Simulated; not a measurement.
# Te3Ru: a trial structure relaxed, part 2 of 3

The task: take a trial cell of Te3Ru to zero force and stress.

DFT PBE, scalar-relativistic, plane waves, PAW. Earlier steps stand in the parts before.

## 4. Spin check on a coarse mesh

Input file input.yaml:

```yaml
crystal:
  lattice:
    - [3.1766357646, 0.0, 0.0]
    - [0.0, 3.1766357646, 0.0]
    - [0.0, 0.0, 10.6105606816]
  atoms:
    - { symbol: Te, position: [0.5, 0.5, 0.8394251014] }
    - { symbol: Te, position: [0.0, 0.0, 0.5] }
    - { symbol: Te, position: [0.5, 0.5, 0.1605748986] }
    - { symbol: Ru, position: [0.0, 0.0, 0.0], spin: 1.0 }
basis:
  ecutwfc: 420
kpoints:
  mp_grid: { grid: [6, 6, 2] }
hamiltonian:
  xc: pbe
scf:
  occupations: { method: gaussian, width: 0.1 }
  lower_state_search: "off"
output:
  forces: true
  stress: true
  eigenvalues: true
  populations: true
magnetization:
  spin_polarized: true
```

On the command line:

```console
$ dft run input.yaml --threads 1 --pin off --max-ram 2560MiB --backend cpu --events-out ev --progress --plain --runs-dir out
```

Output, shortened:

```text
[...]
SCF converged after 24 iterations
Magnetization: 0.0001 μB (32.0000 up, 32.0000 down)
Absolute magnetization: 0.0001 μB (∫|ρ↑−ρ↓|, with the PAW one-centre terms)
Spin contamination: 0.0000 ħ² per cell (⟨S²⟩ above its minimum at these occupations)
[...]
       -0.117822       0.000000       0.000000
        0.000000      -0.117822       0.000000
        0.000000       0.000000      -0.116444
  P = ⅓ Tr σ = -0.1174 GPa (-1.174 kbar)
--- Band table (eV; the first three rows and the last of 40) ---
[...]
--- Löwdin populations: 4 sites ---
  site symbol       q [e]    m [muB]
     0     Te     15.7561     0.0000
     1     Te     16.0798     0.0000
     2     Te     15.7561     0.0000
     3     Ru     16.1051     0.0001
  spilling = 0.004733 (of n_electrons = 64.000000)
```

It took 42 s on 1 thread of Arm Neoverse N1, shared host; peak memory 0.43 GiB.

By site:

```tsv
atom	Löwdin electrons
Te1	15.76
Te2	16.08
Te3	15.76
Ru4	16.11
```

The Löwdin counts miss 0.30 of the 64 electrons, which the atomic orbitals do not span, so they are no charges.

The same cell is solved with trial moments on Ru. The largest site moment that stays is 0.00 μB and the cell's total 0.00 μB. The workflow keeps spin only above 0.25 μB on a site, so the next run goes without spin.

## 5. Full relaxation

The end of the coarse run is made exact in the group found at a tolerance of 0.06 Å and reduced to its primitive cell.

Input file input.yaml:

```yaml
crystal:
  lattice:
    - [3.1766357646, 0.0, 0.0]
    - [0.0, 3.1766357646, 0.0]
    - [0.0, 0.0, 10.6105606816]
  atoms:
    - { symbol: Te, position: [0.5, 0.5, 0.8394251014] }
    - { symbol: Te, position: [0.0, 0.0, 0.5] }
    - { symbol: Te, position: [0.5, 0.5, 0.1605748986] }
    - { symbol: Ru, position: [0.0, 0.0, 0.0] }
basis:
  ecutwfc: 420
kpoints:
  mp_grid: { grid: [14, 14, 6] }
hamiltonian:
  xc: pbe
scf:
  occupations: { method: gaussian, width: 0.1 }
output:
  forces: true
  stress: true
  eigenvalues: true
  write_density: true
  write_potential: true
  elf: true
  volumetric_format: npy
relax:
  adjacent_minimum: "off"
  f_tol: 0.01
  max_steps: 80
  cell: { stress_tol: 0.05 }
```

On the command line:

```console
$ dft run input.yaml --threads 1 --pin off --max-ram 2560MiB --backend cpu --events-out ev --progress --plain --runs-dir out
```

Output:

```text
Warning: RAYON_NUM_THREADS=1 ignored (pool sized by the plan → 1); use --threads N
[... 9 set-up lines as earlier in the session ...]
Crystal: 4 atoms, lattice volume = 107.071 Å³
Basis set: ecut = 420 eV, 2115 PW (Γ), exchange–correlation on 48×48×144 points (8 copies of the dense FFT grid, shifted against one another)
Bands: 39, of which v1, the nominal top of the filled ones, is band 32 counted from 1 (31 counted from 0)
Symmetry: 16 space group operations
Space group: P4/mmm (ITA 123), of the structure as read, at distance tolerance 4.7e-5 Å
k-points: 144 of 1176
[... 8 set-up lines as earlier in the session ...]
SCF iter   1: F=—  HF=-26818.126663 eV  |F-HF|=—  |Δ(HF+E_count)|=         —  Δρ=7.60e-3  dr2=1.07e-1  ethr=1.77e-3  ⟨swp⟩=7.4  Hψ=23200  notcnv=0
preconditioner: auto → Kerker (q_TF=auto, 2.504 Å⁻¹)  [metal: Δε(μ)=0.007 eV  Ē_g=8.205 eV  σ=0.100 eV  W_gap=0.04  n_scr=28 (ndim 8)  ℏωp=18.3 eV  f_vac=0.006  D(μ)=3.29/eV (n_scr^D=26)]
SCF iter   2: F=—  HF=-26818.121752 eV  |F-HF|=—  |Δ(HF+E_count)|=   4.91e-3  Δρ=3.78e-3  dr2=5.42e-2  ethr=1.67e-4  ⟨swp⟩=1.0  Hψ=6773  notcnv=0
SCF iter   3: F=—  HF=-26818.117310 eV  |F-HF|=—  |Δ(HF+E_count)|=   4.44e-3  Δρ=9.58e-4  dr2=5.73e-3  ethr=8.47e-5  ⟨swp⟩=1.0  Hψ=5338  notcnv=0
SCF iter   4: F=—  HF=-26818.116829 eV  |F-HF|=—  |Δ(HF+E_count)|=   4.81e-4  Δρ=3.81e-4  dr2=2.49e-4  ethr=8.96e-6  ⟨swp⟩=1.2  Hψ=5353  notcnv=0
SCF iter   5: F=—  HF=-26818.116798 eV  |F-HF|=—  |Δ(HF+E_count)|=   3.11e-5  Δρ=1.17e-4  dr2=5.04e-5  ethr=3.89e-7  ⟨swp⟩=2.1  Hψ=7231  notcnv=0
SCF iter   6: F=—  HF=-26818.116835 eV  |F-HF|=—  |Δ(HF+E_count)|=   3.71e-5  Δρ=4.40e-5  dr2=3.52e-6  ethr=7.87e-8  ⟨swp⟩=2.0  Hψ=6845  notcnv=0  defer=1
SCF iter   7: F=—  HF=-26818.116836 eV  |F-HF|=—  |Δ(HF+E_count)|=   9.90e-7  Δρ=1.24e-5  dr2=2.06e-7  ethr=5.50e-9  ⟨swp⟩=2.0  Hψ=8234  notcnv=0  defer=1
SCF iter   8: F=-26818.116836 eV  HF=-26818.116836 eV  |F-HF|=9.15e-9  |Δ(HF+E_count)|=   1.82e-7  Δρ=4.21e-6  dr2=2.89e-8  ethr=1.56e-10  ⟨swp⟩=14.4  Hψ=39024  notcnv=0
SCF 1 converged in 8 iterations: F = -26818.116836 eV  dr2 = 2.89e-8
relax step   1: F+E_penalty+E_count = -26818.11683580 eV  Δ(F+E_penalty+E_count) = +0.000e0 eV  max|allowed force component| = 8.464e-2 eV/Å  Δτ_max = 0.0000 Å  P = -0.027 GPa  Ω = 107.071 Å³  (8 SCF iters, dr2 threshold 1.00e-7 eV, accepted)
Crystal: 4 atoms, lattice volume = 105.974 Å³
Basis set: ecut = 420 eV, 2099 PW (Γ), exchange–correlation on 48×48×144 points (8 copies of the dense FFT grid, shifted against one another)
[... 2 set-up lines as earlier in the session ...]
iter 1 solved again at ethr=6.91e-6 eV; its pass at ethr=3.10e-3 eV (dr2=4.42e-3 eV) is discarded
SCF iter   1: F=—  HF=-26818.113386 eV  |F-HF|=—  |Δ(HF+E_count)|=         —  Δρ=2.58e-3  dr2=4.20e-3  ethr=6.91e-6  ⟨swp⟩=2.0  Hψ=30647  notcnv=0
preconditioner: auto → Kerker (q_TF=auto, 2.508 Å⁻¹)  [metal: Δε(μ)=0.018 eV  Ē_g=8.187 eV  σ=0.100 eV  W_gap=0.10  n_scr=28 (ndim 8)  ℏωp=18.4 eV  f_vac=0.002  D(μ)=3.14/eV (n_scr^D=18)]
SCF iter   2: F=—  HF=-26818.112994 eV  |F-HF|=—  |Δ(HF+E_count)|=   3.93e-4  Δρ=1.38e-3  dr2=1.38e-3  ethr=6.56e-6  ⟨swp⟩=1.0  Hψ=5616  notcnv=0
SCF iter   3: F=—  HF=-26818.112779 eV  |F-HF|=—  |Δ(HF+E_count)|=   2.15e-4  Δρ=1.94e-4  dr2=2.00e-4  ethr=2.15e-6  ⟨swp⟩=2.0  Hψ=6726  notcnv=0
SCF iter   4: F=—  HF=-26818.112767 eV  |F-HF|=—  |Δ(HF+E_count)|=   1.12e-5  Δρ=6.84e-5  dr2=2.55e-5  ethr=3.12e-7  ⟨swp⟩=1.3  Hψ=5689  notcnv=0
SCF iter   5: F=—  HF=-26818.112766 eV  |F-HF|=—  |Δ(HF+E_count)|=   1.37e-6  Δρ=3.23e-5  dr2=5.48e-6  ethr=3.99e-8  ⟨swp⟩=2.0  Hψ=6923  notcnv=0
SCF iter   6: F=-26818.112766 eV  HF=-26818.112766 eV  |F-HF|=1.88e-7  |Δ(HF+E_count)|=   3.00e-8  Δρ=1.10e-5  dr2=3.21e-7  ethr=6.25e-10  ⟨swp⟩=9.5  Hψ=37962  notcnv=0
SCF 2 converged in 6 iterations: F = -26818.112766 eV  dr2 = 3.21e-7
relax step   2: F+E_penalty+E_count = -26818.11276575 eV  Δ(F+E_penalty+E_count) = +4.070e-3 eV  max|allowed force component| = 2.145e-1 eV/Å  Δτ_max = 0.0381 Å  P = -0.292 GPa  Ω = 105.974 Å³  energy of the carried Pulay correction = +2.350e-4 eV  (6 SCF iters, dr2 threshold 4.00e-7 eV, rejected (line search))
Crystal: 4 atoms, lattice volume = 106.829 Å³
iter 1 solved again at ethr=3.53e-6 eV; its pass at ethr=3.10e-3 eV (dr2=2.26e-3 eV) is discarded
SCF iter   1: F=—  HF=-26818.119119 eV  |F-HF|=—  |Δ(HF+E_count)|=         —  Δρ=1.76e-3  dr2=2.10e-3  ethr=3.53e-6  ⟨swp⟩=2.0  Hψ=29042  notcnv=0
preconditioner: auto → Kerker (q_TF=auto, 2.505 Å⁻¹)  [metal: Δε(μ)=0.006 eV  Ē_g=8.196 eV  σ=0.100 eV  W_gap=0.04  n_scr=28 (ndim 8)  ℏωp=18.3 eV  f_vac=0.006  D(μ)=3.28/eV (n_scr^D=26)]
SCF iter   2: F=—  HF=-26818.118907 eV  |F-HF|=—  |Δ(HF+E_count)|=   2.12e-4  Δρ=9.49e-4  dr2=7.23e-4  ethr=3.28e-6  ⟨swp⟩=1.0  Hψ=5616  notcnv=0
SCF iter   3: F=—  HF=-26818.118787 eV  |F-HF|=—  |Δ(HF+E_count)|=   1.20e-4  Δρ=1.33e-4  dr2=1.05e-4  ethr=1.13e-6  ⟨swp⟩=2.0  Hψ=6763  notcnv=0
SCF iter   4: F=—  HF=-26818.118777 eV  |F-HF|=—  |Δ(HF+E_count)|=   1.03e-5  Δρ=4.59e-5  dr2=1.39e-5  ethr=1.64e-7  ⟨swp⟩=1.2  Hψ=5641  notcnv=0
SCF iter   5: F=—  HF=-26818.118810 eV  |F-HF|=—  |Δ(HF+E_count)|=   3.32e-5  Δρ=2.36e-5  dr2=2.72e-6  ethr=2.18e-8  ⟨swp⟩=2.0  Hψ=6826  notcnv=0
SCF iter   6: F=—  HF=-26818.118809 eV  |F-HF|=—  |Δ(HF+E_count)|=   7.61e-7  Δρ=7.78e-6  dr2=1.47e-7  ethr=4.24e-9  ⟨swp⟩=1.1  Hψ=5624  notcnv=0
SCF iter   7: F=—  HF=-26818.118809 eV  |F-HF|=—  |Δ(HF+E_count)|=   1.84e-8  Δρ=2.45e-6  dr2=8.40e-9  ethr=2.29e-10  ⟨swp⟩=2.0  Hψ=7244  notcnv=0
SCF iter   8: F=—  HF=-26818.118809 eV  |F-HF|=—  |Δ(HF+E_count)|=   1.44e-9  Δρ=7.19e-7  dr2=1.01e-9  ethr=1.31e-11  ⟨swp⟩=2.0  Hψ=8548  notcnv=0
SCF iter   9: F=—  HF=-26818.118809 eV  |F-HF|=—  |Δ(HF+E_count)|=  4.47e-10  Δρ=2.03e-7  dr2=7.28e-11  ethr=1.57e-12  ⟨swp⟩=2.0  Hψ=7206  notcnv=0
SCF iter  10: F=-26818.118809 eV  HF=-26818.118809 eV  |F-HF|=3.64e-12  |Δ(HF+E_count)|=  4.00e-11  Δρ=7.52e-8  dr2=1.15e-11  ethr=1.00e-12  ⟨swp⟩=6.4  Hψ=24352  notcnv=0
the search or the solves at the SCF's close seem to have found levels that the self-consistency loop had missed (the run counts 1). By its estimate they hold under 1e-12 electrons; where the run keeps them, the occupations were computed again with them
SCF 3 converged in 10 iterations: F = -26818.118809 eV  dr2 = 1.15e-11
relax step   3: F+E_penalty+E_count = -26818.11880900 eV  Δ(F+E_penalty+E_count) = -1.973e-3 eV  max|allowed force component| = 9.909e-3 eV/Å  Δτ_max = 0.0088 Å  P = -0.048 GPa  Ω = 106.829 Å³  energy of the carried Pulay correction = +5.160e-5 eV  (10 SCF iters, accepted)
Crystal: 4 atoms, lattice volume = 106.927 Å³
iter 1 solved again at ethr=3.30e-8 eV; its pass at ethr=3.10e-3 eV (dr2=2.11e-5 eV) is discarded
SCF iter   1: F=—  HF=-26818.118818 eV  |F-HF|=—  |Δ(HF+E_count)|=         —  Δρ=1.24e-4  dr2=1.64e-5  ethr=3.30e-8  ⟨swp⟩=3.0  Hψ=27451  notcnv=0
preconditioner: auto → Kerker (q_TF=auto, 2.505 Å⁻¹)  [metal: Δε(μ)=0.004 eV  Ē_g=8.199 eV  σ=0.100 eV  W_gap=0.03  n_scr=28 (ndim 8)  ℏωp=18.3 eV  f_vac=0.006  D(μ)=3.23/eV (n_scr^D=26)]
SCF iter   2: F=—  HF=-26818.118853 eV  |F-HF|=—  |Δ(HF+E_count)|=   3.46e-5  Δρ=6.99e-5  dr2=5.19e-6  ethr=2.56e-8  ⟨swp⟩=1.0  Hψ=5619  notcnv=0
SCF iter   3: F=—  HF=-26818.118850 eV  |F-HF|=—  |Δ(HF+E_count)|=   3.48e-6  Δρ=1.10e-5  dr2=2.65e-7  ethr=8.12e-9  ⟨swp⟩=2.0  Hψ=6429  notcnv=0
SCF iter   4: F=—  HF=-26818.118850 eV  |F-HF|=—  |Δ(HF+E_count)|=   1.22e-8  Δρ=3.46e-6  dr2=4.62e-8  ethr=4.13e-10  ⟨swp⟩=2.2  Hψ=7654  notcnv=0
iter 5 did not close the SCF: its close was put off for the readings that it lacked (scf_convergence_deferred on its scf_iter line)
SCF iter   5: F=-26818.118850 eV  HF=-26818.118850 eV  |F-HF|=4.98e-9  |Δ(HF+E_count)|=  7.28e-10  Δρ=1.23e-6  dr2=7.26e-9  ethr=7.22e-11  ⟨swp⟩=1.9  Hψ=8157  notcnv=0
SCF iter   6: F=-26818.118850 eV  HF=-26818.118850 eV  |F-HF|=4.51e-10  |Δ(HF+E_count)|=  6.55e-11  Δρ=4.92e-7  dr2=9.00e-10  ethr=1.13e-11  ⟨swp⟩=7.1  Hψ=31681  notcnv=0
SCF 4 converged in 6 iterations: F = -26818.118850 eV  dr2 = 9.00e-10
relax step   4: F+E_penalty+E_count = -26818.11884956 eV  Δ(F+E_penalty+E_count) = -4.056e-5 eV  max|allowed force component| = 4.863e-3 eV/Å  Δτ_max = 0.0026 Å  P = -0.013 GPa  Ω = 106.927 Å³  energy of the carried Pulay correction = +3.068e-5 eV  (6 SCF iters, dr2 threshold 1.37e-8 eV, accepted)
Initial wavefunctions: pseudopotential atomic-orbital guess (no wavefunctions were taken with the density)
iter 1 solved again at ethr=1.34e-7 eV; its pass at ethr=3.10e-3 eV (dr2=8.60e-5 eV) is discarded
SCF iter   1: F=—  HF=-26818.118764 eV  |F-HF|=—  |Δ(HF+E_count)|=         —  Δρ=2.61e-5  dr2=2.52e-8  ethr=1.34e-7  ⟨swp⟩=3.7  Hψ=36830  notcnv=0
eigensolver tolerance schedule: the retry pair's looser diagonalisation over-reported the residual by 3416.39 of it (diagonalisation noise at 0.17 of the residual, at the tolerance the schedule requests for it); recorded, not acted on — ethr = c·dr2/N_el stays at c = 1.0e-1
preconditioner: auto → Kerker (q_TF=auto, 2.505 Å⁻¹)  [metal: Δε(μ)=0.004 eV  Ē_g=8.199 eV  σ=0.100 eV  W_gap=0.02  n_scr=28 (ndim 8)  ℏωp=18.3 eV  f_vac=0.006  D(μ)=3.23/eV (n_scr^D=26)]
SCF iter   2: F=—  HF=-26818.118806 eV  |F-HF|=—  |Δ(HF+E_count)|=   4.20e-5  Δρ=1.32e-5  dr2=6.16e-9  ethr=3.93e-11  ⟨swp⟩=3.0  Hψ=13638  notcnv=0
SCF iter   3: F=—  HF=-26818.118808 eV  |F-HF|=—  |Δ(HF+E_count)|=   2.74e-6  Δρ=6.57e-7  dr2=2.45e-10  ethr=9.62e-12  ⟨swp⟩=2.0  Hψ=7464  notcnv=0
SCF iter   4: F=—  HF=-26818.118808 eV  |F-HF|=—  |Δ(HF+E_count)|=   2.16e-9  Δρ=2.01e-7  dr2=1.13e-10  ethr=1.00e-12  ⟨swp⟩=1.0  Hψ=5704  notcnv=0
SCF iter   5: F=—  HF=-26818.118808 eV  |F-HF|=—  |Δ(HF+E_count)|=  1.71e-10  Δρ=8.46e-8  dr2=4.22e-11  ethr=1.00e-12  ⟨swp⟩=1.0  Hψ=5616  notcnv=0
iter 6 did not close the SCF: its close was put off for the readings that it lacked (scf_convergence_deferred on its scf_iter line)
SCF iter   6: F=-26818.118808 eV  HF=-26818.118808 eV  |F-HF|=7.28e-12  |Δ(HF+E_count)|=  1.46e-11  Δρ=3.56e-8  dr2=3.27e-12  ethr=1.00e-12  ⟨swp⟩=1.0  Hψ=5616  notcnv=0
iter 7 did not close the SCF: its close was put off for the readings that it lacked (scf_convergence_deferred on its scf_iter line)
SCF iter   7: F=-26818.118808 eV  HF=-26818.118808 eV  |F-HF|=1.09e-11  |Δ(HF+E_count)|=  1.46e-11  Δρ=1.03e-8  dr2=1.72e-13  ethr=1.00e-12  ⟨swp⟩=1.0  Hψ=5616  notcnv=0
iter 8 did not close the SCF: its close was put off for the readings that it lacked (scf_convergence_deferred on its scf_iter line)
SCF iter   8: F=-26818.118808 eV  HF=-26818.118808 eV  |F-HF|=1.09e-11  |Δ(HF+E_count)|=    0.00e0  Δρ=2.53e-9  dr2=9.36e-15  ethr=1.00e-12  ⟨swp⟩=1.0  Hψ=5616  notcnv=0
iter 9 did not close the SCF: its close was put off for the readings that it lacked (scf_convergence_deferred on its scf_iter line)
SCF iter   9: F=-26818.118808 eV  HF=-26818.118808 eV  |F-HF|=3.64e-12  |Δ(HF+E_count)|=  7.28e-12  Δρ=7.25e-10  dr2=8.95e-16  ethr=1.00e-12  ⟨swp⟩=1.0  Hψ=5616  notcnv=0
SCF iter  10: F=-26818.118808 eV  HF=-26818.118808 eV  |F-HF|=7.28e-12  |Δ(HF+E_count)|=    0.00e0  Δρ=2.30e-10  dr2=1.41e-16  ethr=1.00e-12  ⟨swp⟩=2.4  Hψ=15073  notcnv=0
SCF 5 converged in 10 iterations: F = -26818.118808 eV  dr2 = 1.41e-16
relax step   5: F+E_penalty+E_count = -26818.11880838 eV  Δ(F+E_penalty+E_count) = +4.118e-5 eV  max|allowed force component| = 4.864e-3 eV/Å  Δτ_max = 0.0000 Å  P = -0.013 GPa  Ω = 106.927 Å³  stress off target by 2.03e-2 GPa  SCF on the basis re-selected at this cell (its energy is not comparable with the rows above)  (10 SCF iters)
basis re-selected at this cell: Δ(F+E_penalty+E_count) = +4.118e-5 eV, ΔP = +0.000 GPa vs the last step (what re-selecting the basis moved, of the pressure what is left beyond the Pulay correction that the steps carried, after the strain that the cell walked since its last selection, with what the two solves' SCF thresholds leave and, on support functions, any second-order correction that the steps lacked; it is no measure of the basis error at this ecutwfc). This SCF's stress stands 2.03e-2 GPa from its target on what of the cell is left free (relax.cell.stress_tol is 5.00e-2 GPa) and its largest allowed force component is 4.86e-3 eV/Å (relax.f_tol is 1.00e-2 eV/Å): within both
SCF converged after 10 iterations
Free energy (F): -26818.118808 eV
Harris-Foulkes:  -26818.118808 eV  (|F-HF|=7.28e-12)
Internal energy: -26818.102651 eV  (E = F + TS)
E sigma→0 (E₀):  -26818.110730 eV
Entropy (-TS):   -0.016157 eV (-4.039 meV/atom)
Fermi energy:    11.690182 eV
--- Per-component energies (eV) ---
  E_band       = -904.644873
  E_kinetic    = 1058.794940
  E_local      = -7639.716556  (includes V_loc(G=0)·N_el)
  E_nonlocal   = -584.893473
  E_hartree    = 4087.944208
  E_xc         = -563.386205
  E_vxc        = -551.572850  (∫ρ·V_xc dr)
  E_paw        = -17448.997900  (= ΣΔE_a)
  E_vpaw       = -1363.144611  (= ΣTr[D̂ρ^β])
  E_aug_tail   = -0.000740  (compensation charges beyond the density's cutoff)
  E_ewald      = -5727.846926
  E_smearing   = -0.016157  (= −TS)
  E_closure    = 0.000000  (closes the sum)
  Σ components = -26818.118808   (vs F -26818.118808, Δ=0.00e0)
--- Forces (eV/Å), atoms counted from 1 ---
  atom   1  Te     0.00000000     0.00000000     0.00486429
  atom   2  Te     0.00000000     0.00000000     0.00000000
  atom   3  Te     0.00000000     0.00000000    -0.00486429
  atom   4  Ru     0.00000000     0.00000000     0.00000000
  max |Σ_I F_I| component: 0.00e0 eV/Å
--- Stress (GPa, compression-positive) ---
       -0.020252       0.000000       0.000000
        0.000000      -0.020252       0.000000
        0.000000       0.000000       0.000869
  P = ⅓ Tr σ = -0.0132 GPa (-0.132 kbar)
--- Band table (eV; the first three rows and the last of 144) ---
  k-point 0: bands = ["-60.8632", "-30.9102", "-30.8673", "-30.8673", "-26.0931", "-26.0926", "-26.0171", "-26.0167", "-25.9966", "-25.9820", "-25.9771", "-25.9771", "-25.9770", "-25.9770", "-25.3051", "-25.2410", "-25.0799", "-25.0799", "-25.0524", "-2.6067", "-1.5688", "-0.6612", "5.3124", "7.6581", "8.1134", "9.2490", "9.2490", "9.9486", "10.5417", "10.8432", "12.4044", "12.4044", "14.1742", "14.1742", "14.9891", "14.9891", "16.4218", "17.8464", "18.7371"]
  k-point 1: bands = ["-60.8632", "-30.9102", "-30.8673", "-30.8673", "-26.0931", "-26.0926", "-26.0171", "-26.0167", "-25.9966", "-25.9820", "-25.9771", "-25.9771", "-25.9770", "-25.9770", "-25.3051", "-25.2410", "-25.0799", "-25.0799", "-25.0523", "-2.6043", "-1.5794", "-0.6497", "5.2624", "7.8204", "8.1134", "9.2489", "9.2489", "9.7947", "10.5194", "10.8433", "12.4069", "12.4069", "14.1583", "14.1583", "15.0056", "15.0056", "16.6737", "17.8355", "18.7876"]
  k-point 2: bands = ["-60.8632", "-30.9102", "-30.8673", "-30.8673", "-26.0931", "-26.0926", "-26.0171", "-26.0167", "-25.9966", "-25.9820", "-25.9771", "-25.9771", "-25.9770", "-25.9770", "-25.3051", "-25.2410", "-25.0799", "-25.0799", "-25.0523", "-2.5996", "-1.6000", "-0.6271", "5.1714", "8.1134", "8.2362", "9.2488", "9.2488", "9.3756", "10.4937", "10.8433", "12.4120", "12.4120", "14.1281", "14.1281", "15.0372", "15.0372", "17.3418", "17.8154", "18.8642"]
  k-point 143: bands = ["-60.8492", "-30.9669", "-30.9669", "-30.8892", "-26.0547", "-26.0482", "-25.9944", "-25.9944", "-25.9918", "-25.9918", "-25.9901", "-25.9899", "-25.9599", "-25.9453", "-25.2767", "-25.2043", "-25.0962", "-25.0962", "-25.0154", "0.9304", "2.2820", "3.1616", "5.6670", "5.6670", "6.6063", "6.6063", "7.5530", "8.3562", "8.3562", "9.6352", "11.9498", "11.9919", "12.0602", "12.0602", "12.0955", "14.0012", "14.1803", "14.8292", "15.4217"]
--- Relaxed structure (4 steps of the walk, 3 accepted, 1 SCFs on fresh bases) ---
  F+E_penalty+E_count = -26818.11880838 eV   max|allowed force component| = 4.864e-3 eV/Å   (the final SCF, on the basis selected at the relaxed cell)
  cell:  # Å, volume = 106.9274 Å³
    - [3.1665982944242383, 8.052490087599484e-36, 0.0]
    - [-5.63674306131964e-35, 3.1665982944242383, 0.0]
    - [0.0, 0.0, 10.663579131596558]
  atoms:
    - { symbol: Te, position: [0.5, 0.5, 0.8388388863542845] }
    - { symbol: Te, position: [-1.4209681693632797e-34, -6.631184790361971e-35, 0.5] }
    - { symbol: Te, position: [0.5, 0.5, 0.16116111364571556] }
    - { symbol: Ru, position: [3.978710874217183e-35, 2.463011493563018e-35, 0.0] }
```

It took 4.9 min on 1 thread of Arm Neoverse N1, shared host; peak memory 0.68 GiB.

Step by step:

```csv
step,E - E(step 1) (eV/cell),largest force component (eV/Å),pressure (GPa),volume (Å³)
1,0.0000,0.0846,-0.03,107.07
2,0.0041,0.2145,-0.29,105.97
3,-0.0020,0.0099,-0.05,106.83
4,-0.0020,0.0049,-0.01,106.93
5,-0.0020,0.0049,-0.01,106.93
```

Step 1 is the start. Step 5 repeats the geometry before it on a plane-wave basis chosen anew for that cell, so its energy need not be comparable with the rows above. Step 2 was tried and not accepted.

|  | before | after | change |
| --- | --- | --- | --- |
| a (Å) | 3.177 | 3.167 | -0.3 % |
| b (Å) | 3.177 | 3.167 | -0.3 % |
| c (Å) | 10.611 | 10.664 | +0.5 % |
| volume (Å³/atom) | 26.77 | 26.73 | -0.1 % |
| shortest distance (Å) | 2.819 | 2.823 | +0.1 % |
| space group (0.01 Å) | P4/mmm | P4/mmm | same |

Forces and stress were held to the start's 16 operations: a distortion of lower symmetry was not tested.

Density in a lattice plane of the grid's cell (edges 3.17 and 10.66 Å, at 0.000 of the third edge), which holds Te and Ru.

Values in e/Å³, 12 rows by 6 columns:
```
 1.45  0.66  0.25  0.20  0.25  0.66
 0.10  0.12  0.18  0.21  0.18  0.12
 0.03  0.04  0.07  0.09  0.07  0.04
 0.07  0.06  0.04  0.03  0.04  0.06
 0.97  0.56  0.22  0.11  0.22  0.56
17.53  5.87  0.51  0.23  0.51  5.87
 0.97  0.56  0.22  0.11  0.22  0.56
 0.07  0.06  0.04  0.03  0.04  0.06
 0.03  0.04  0.07  0.09  0.07  0.04
 0.10  0.12  0.18  0.21  0.18  0.12
 1.45  0.66  0.25  0.20  0.25  0.66
10.09  6.17  0.61  0.21  0.61  6.17
```
Columns run along the first of these edges and rows up along the second, over one cell in 6 and 12 even steps from the bottom left corner. Atoms in the plane (fractional): Te at (1.00, 0.50), Ru at (0.00, 0.00).

ELF in the same plane.

Ten even steps from ' ' (0.03) to '@' (0.72):
```
@@%%--::::::--%%
==--::------::--
::::----------::
  ..::::--::::..
      ......    
                
@@%%==..  ..==%%
@@@@@@**::**@@@@
::==####++####==
==  ++##**##++  
::==####++####==
@@@@@@**::**@@@@
@@%%==..  ..==%%
                
      ......    
  ..::::--::::..
::::----------::
==--::------::--
@@%%--::::::--%%
..%%%%--::--%%%%
```
Columns run along the first of these edges and rows up along the second, over one cell in 8 and 20 even steps from the bottom left corner. Atoms in the plane (fractional): Te at (1.00, 0.50), Ru at (0.00, 0.00).

Both are smooth fields of the valence electrons: close to the nuclei they are not physical.

Maxima of ELF outside the ion cores: 0.82 beside Te, off the lines to its neighbours, 1.4 Å from Te; 0.54 on the Te–Ru line, 1.2 Å from Te.

(Part 2 of 3 ends here.)
